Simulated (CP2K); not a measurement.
**CH5BO2S2 (SMILES CSSB(O)O): AM1**

What is the energy difference between two shapes of CH5BO2S2 at AM1? 

Program for the calculation: CP2K 2026.2.

5 further runs of the same task are left out: 1 that didn't finish, 4 set aside as unsound or not needed.

### 1 Starting point

CH5BO2S2 has 11 atoms, charge 0, and is taken as a singlet. SMILES: `CSSB(O)O`. Geometry: a rough force-field guess. This is one conformer, not always the lowest.

Bond lengths: C1–S2 1.809 Å, S2–S3 2.142 Å, S3–B4 1.831 Å, B4–O5 1.418 Å, B4–O6 1.533 Å, C1–H7 1.114 Å, C1–H8 1.051 Å, C1–H9 1.143 Å, O5–H10 1.029 Å, O6–H11 1.009 Å. Some angles: C1–S2–S3 93.0°, S2–S3–B4 93.0°, S3–B4–O5 125.2°, S3–B4–O6 117.6°, O5–B4–O6 117.2°, S2–C1–H7 108.0°, S2–C1–H8 110.9°, S2–C1–H9 107.8°, B4–O5–H10 103.2°, B4–O6–H11 105.3°.

### 2 Energy and gradient at AM1

Input file molecule.xyz:

```xyz
11

C     -0.151100    -1.273500     1.578400
S      1.160400    -0.108700     1.134700
S      1.219800    -0.776400    -0.899900
B      0.283100     0.675200    -1.505200
O      0.858400     1.895900    -1.942000
O     -1.242600     0.548500    -1.593100
H     -0.435300    -1.084800     2.638900
H      0.151900    -2.264500     1.401900
H     -1.086800    -0.989200     0.986900
H      0.896000     2.459000    -1.081200
H     -1.588400     0.861600    -0.698900
```

Input file gas.inp:

```
&GLOBAL
 PROJECT_NAME gas
 RUN_TYPE ENERGY_FORCE
 PRINT_LEVEL MEDIUM
&END GLOBAL

&FORCE_EVAL
 METHOD Quickstep
 &DFT
  CHARGE 0
  MULTIPLICITY 1
  &QS
   METHOD AM1
   EPS_DEFAULT 1.0E-10
   &SE
    &COULOMB
     CUTOFF [angstrom] 50
     RC_RANGE [angstrom] 0
    &END COULOMB
    &EXCHANGE
     CUTOFF [angstrom] 50
     RC_RANGE [angstrom] 0
    &END EXCHANGE
   &END SE
  &END QS
  &POISSON
   PERIODIC NONE
   POISSON_SOLVER ANALYTIC
  &END POISSON
  &SCF
   SCF_GUESS ATOMIC
   EPS_SCF 1.0E-07
   MAX_SCF 50
   &OT ON
    MINIMIZER DIIS
    PRECONDITIONER FULL_ALL
   &END OT
   &OUTER_SCF
    EPS_SCF 1.0E-07
    MAX_SCF 8
   &END OUTER_SCF
  &END SCF
  &PRINT
   &MOMENTS
    PERIODIC F
    REFERENCE COM
    MAX_MOMENT 1
   &END MOMENTS
   &MO_CUBES
    NLUMO 3
    NHOMO -1
    WRITE_CUBE F
   &END MO_CUBES
   &HIRSHFELD OFF
   &END HIRSHFELD
  &END PRINT
 &END DFT
 &SUBSYS
  &CELL
   ABC [angstrom] 14.8 16.7 16.6
   PERIODIC NONE
  &END CELL
  &TOPOLOGY
   COORD_FILE_NAME molecule.xyz
   COORD_FILE_FORMAT XYZ
   &CENTER_COORDINATES
   &END CENTER_COORDINATES
  &END TOPOLOGY
 &END SUBSYS
 &PRINT
  &FORCES ON
  &END FORCES
 &END PRINT
&END FORCE_EVAL
```

The run is started by

```bash
$ OMP_NUM_THREADS=1 cp2k.psmp gas.inp > gas.out
```

Standard output:

```text
CP2K| version string:                                       CP2K version 2026.2
[...]
 GLOBAL| Method name                                                        CP2K
[...]
 GLOBAL| Run type                                                   ENERGY_FORCE
[...]
                             - Atoms:                                         11
[...]
                             - Spherical basis functions:                     29
[...]
 Number of electrons:                                                         36
[...]
     1 OT DIIS     0.15E+00    0.0     0.33566516       -41.2388680631 -4.12E+01
[...]
    12 OT DIIS     0.15E+00    0.0     0.00000004       -47.6997361450 -2.73E-12
  *** SCF run converged in    12 steps ***
  Core-core repulsion energy [eV]:                           2811.46060757235909
  Core Hamiltonian energy [eV]:                             -2111.95230081361569
  Two-electron integral energy [eV]:                        -3994.96827371584004
  Electronic energy [eV]:                                   -4109.43643767153480
  Total energy [eV]:                                        -1297.97583009917639
  Atomic reference energy [eV]:                              1292.69459911201534
  Heat of formation [kcal/mol]:                              -121.78808943997740
[...]
 SE_DIPOLE| Moment [Debye]          1.26146625      -0.76908941      -3.61222787
 SE_DIPOLE| Derivative [a.u.]       0.00000000       0.00000000       0.00000000
 *** WARNING in qs_scf_post_se.F:140 :: Printing of MO cube files not ***
 *** implemented for Semi-Empirical method.                           ***
 ENERGY| Total FORCE_EVAL ( QS ) energy [hartree]            -47.699736145041769
 FORCES| Atomic forces [hartree/bohr]
 FORCES|   Atom     x               y               z               |f|
 FORCES|      1 -2.10749977E-02  6.07190090E-02  2.78184673E-03   6.43326686E-02
 FORCES|      2 -1.44824795E-02 -1.80233024E-02 -1.74744173E-04   2.31216819E-02
 FORCES|      3  1.93191082E-03  1.30788730E-02 -7.69422489E-03   1.52967413E-02
 FORCES|      4 -4.92901130E-02  2.24449987E-02 -3.07934655E-03   5.42473555E-02
 FORCES|      5 -2.50318487E-02 -1.70351899E-02  5.07045023E-02   5.90570716E-02
 FORCES|      6  6.12869469E-02  2.39750472E-02  3.16091154E-02   7.30070471E-02
 FORCES|      7  6.20290358E-03 -2.08471311E-03  2.90189408E-03   7.15842376E-03
 FORCES|      8  1.02962337E-02 -3.83094278E-02 -5.93715938E-03   4.01107784E-02
 FORCES|      9  1.37865152E-02 -8.00753322E-03  3.54437005E-03   1.63325181E-02
 FORCES|     10 -3.68717962E-03 -2.64266721E-02 -3.93773697E-02   4.75661806E-02
 FORCES|     11  2.00621082E-02 -1.03310894E-02 -3.52788839E-02   4.18786252E-02
 FORCES| Sum     1.07205911E-15  2.22044605E-16 -6.10622664E-16
 FORCES| Total atomic force                                       1.25358469E-15
[...]
```

It took 0.74 s on 1 thread of Arm Neoverse V1, shared host.

### 3 The distorted shape at the same level

Input file molecule.xyz:

```xyz
11

C     -0.145331    -1.281781     1.592637
S      1.160225    -0.024463     1.161703
S      1.291579    -0.853990    -0.807109
B      0.307913     0.608753    -1.544544
O      0.803272     1.869668    -1.929823
O     -1.216350     0.602537    -1.609948
H     -0.436193    -1.189978     2.597113
H      0.120096    -2.326422     1.453034
H     -1.135213    -0.983708     0.987027
H      0.922216     2.500674    -1.194246
H     -1.533225     0.870096    -0.824401
```

Input file calc.inp:

```
&FORCE_EVAL
 METHOD Quickstep
 &DFT
  CHARGE 0
  MULTIPLICITY 1
  &QS
   METHOD AM1
   EPS_DEFAULT 1.0E-10
   &SE
    &COULOMB
     CUTOFF [angstrom] 50
     RC_RANGE [angstrom] 0
    &END COULOMB
    &EXCHANGE
     CUTOFF [angstrom] 50
     RC_RANGE [angstrom] 0
    &END EXCHANGE
   &END SE
  &END QS
  &POISSON
   PERIODIC NONE
   POISSON_SOLVER ANALYTIC
  &END POISSON
  &SCF
   SCF_GUESS ATOMIC
   EPS_SCF 1.0E-07
   MAX_SCF 50
   &OT ON
    MINIMIZER DIIS
    PRECONDITIONER FULL_ALL
   &END OT
   &OUTER_SCF
    EPS_SCF 1.0E-07
    MAX_SCF 8
   &END OUTER_SCF
  &END SCF
  &PRINT
   &MOMENTS
    PERIODIC F
    REFERENCE COM
    MAX_MOMENT 1
   &END MOMENTS
   &MO_CUBES
    NLUMO 3
    NHOMO -1
    WRITE_CUBE F
   &END MO_CUBES
   &HIRSHFELD OFF
   &END HIRSHFELD
  &END PRINT
 &END DFT
 &SUBSYS
  ! box in angstrom
  &CELL
   ABC [angstrom] 14.8 16.8 16.5
   PERIODIC NONE
  &END CELL
  &TOPOLOGY
   COORD_FILE_NAME molecule.xyz
   COORD_FILE_FORMAT XYZ
   &CENTER_COORDINATES
   &END CENTER_COORDINATES
  &END TOPOLOGY
 &END SUBSYS
 &PRINT
  &FORCES ON
  &END FORCES
 &END PRINT
&END FORCE_EVAL
&GLOBAL
 PROJECT calc
 RUN_TYPE ENERGY_FORCE
 PRINT_LEVEL MEDIUM
&END GLOBAL
```

The run is started by

```bash
$ OMP_NUM_THREADS=1 cp2k.psmp -i calc.inp > calc.out 2>&1
```

Standard output, shortened:

```text
CP2K| version string:                                       CP2K version 2026.2
[...]
 GLOBAL| Method name                                                        CP2K
[...]
 GLOBAL| Run type                                                   ENERGY_FORCE
[...]
                             - Atoms:                                         11
[...]
                             - Spherical basis functions:                     29
[...]
 Number of electrons:                                                         36
[...]
     1 OT DIIS     0.15E+00    0.0     0.33992071       -41.1127590494 -4.11E+01
[...]
    13 OT DIIS     0.15E+00    0.0     0.00000005       -47.6844127135 -1.66E-12
  *** SCF run converged in    13 steps ***
  Core-core repulsion energy [eV]:                           2806.23120591656516
  Core Hamiltonian energy [eV]:                             -2116.54386630117233
  Two-electron integral energy [eV]:                        -3974.49239587326883
  Electronic energy [eV]:                                   -4103.79006423780629
  Total energy [eV]:                                        -1297.55885832124159
  Atomic reference energy [eV]:                              1292.69459911201534
  Heat of formation [kcal/mol]:                              -112.17249104852256
[...]
 SE_DIPOLE| Moment [Debye]          0.96814210      -0.43948081      -3.25025375
 SE_DIPOLE| Derivative [a.u.]       0.00000000       0.00000000       0.00000000
 *** WARNING in qs_scf_post_se.F:140 :: Printing of MO cube files not ***
 *** implemented for Semi-Empirical method.                           ***
 ENERGY| Total FORCE_EVAL ( QS ) energy [hartree]            -47.684412713490900
[...]
```

Run time: 0.76 s. Hardware: 1 thread of Arm Neoverse V1, shared host.

### 4 Summary of results

Level: AM1.

```
                                                  quantity            value
                                 first shape: total energy     -47.69974 Eh
                                first shape: dipole moment           3.90 D
    first shape: heat of formation at this unrelaxed shape  -121.8 kcal/mol
                     first shape: largest force on an atom       3.754 eV/Å
                             distorted shape: total energy     -47.68441 Eh
                            distorted shape: dipole moment           3.42 D
distorted shape: heat of formation at this unrelaxed shape  -112.2 kcal/mol
                 distorted shape: largest force on an atom       6.027 eV/Å
                    energy change with the atoms displaced         0.417 eV
```

**Reading.** With the atoms displaced the energy rises by 0.42 eV (40.2 kJ/mol). The first shape isn't relaxed at this level, so the change isn't measured from a minimum. The largest force (first shape) is 3.75 eV/Å: the shape isn't a stationary point for this species at this level.
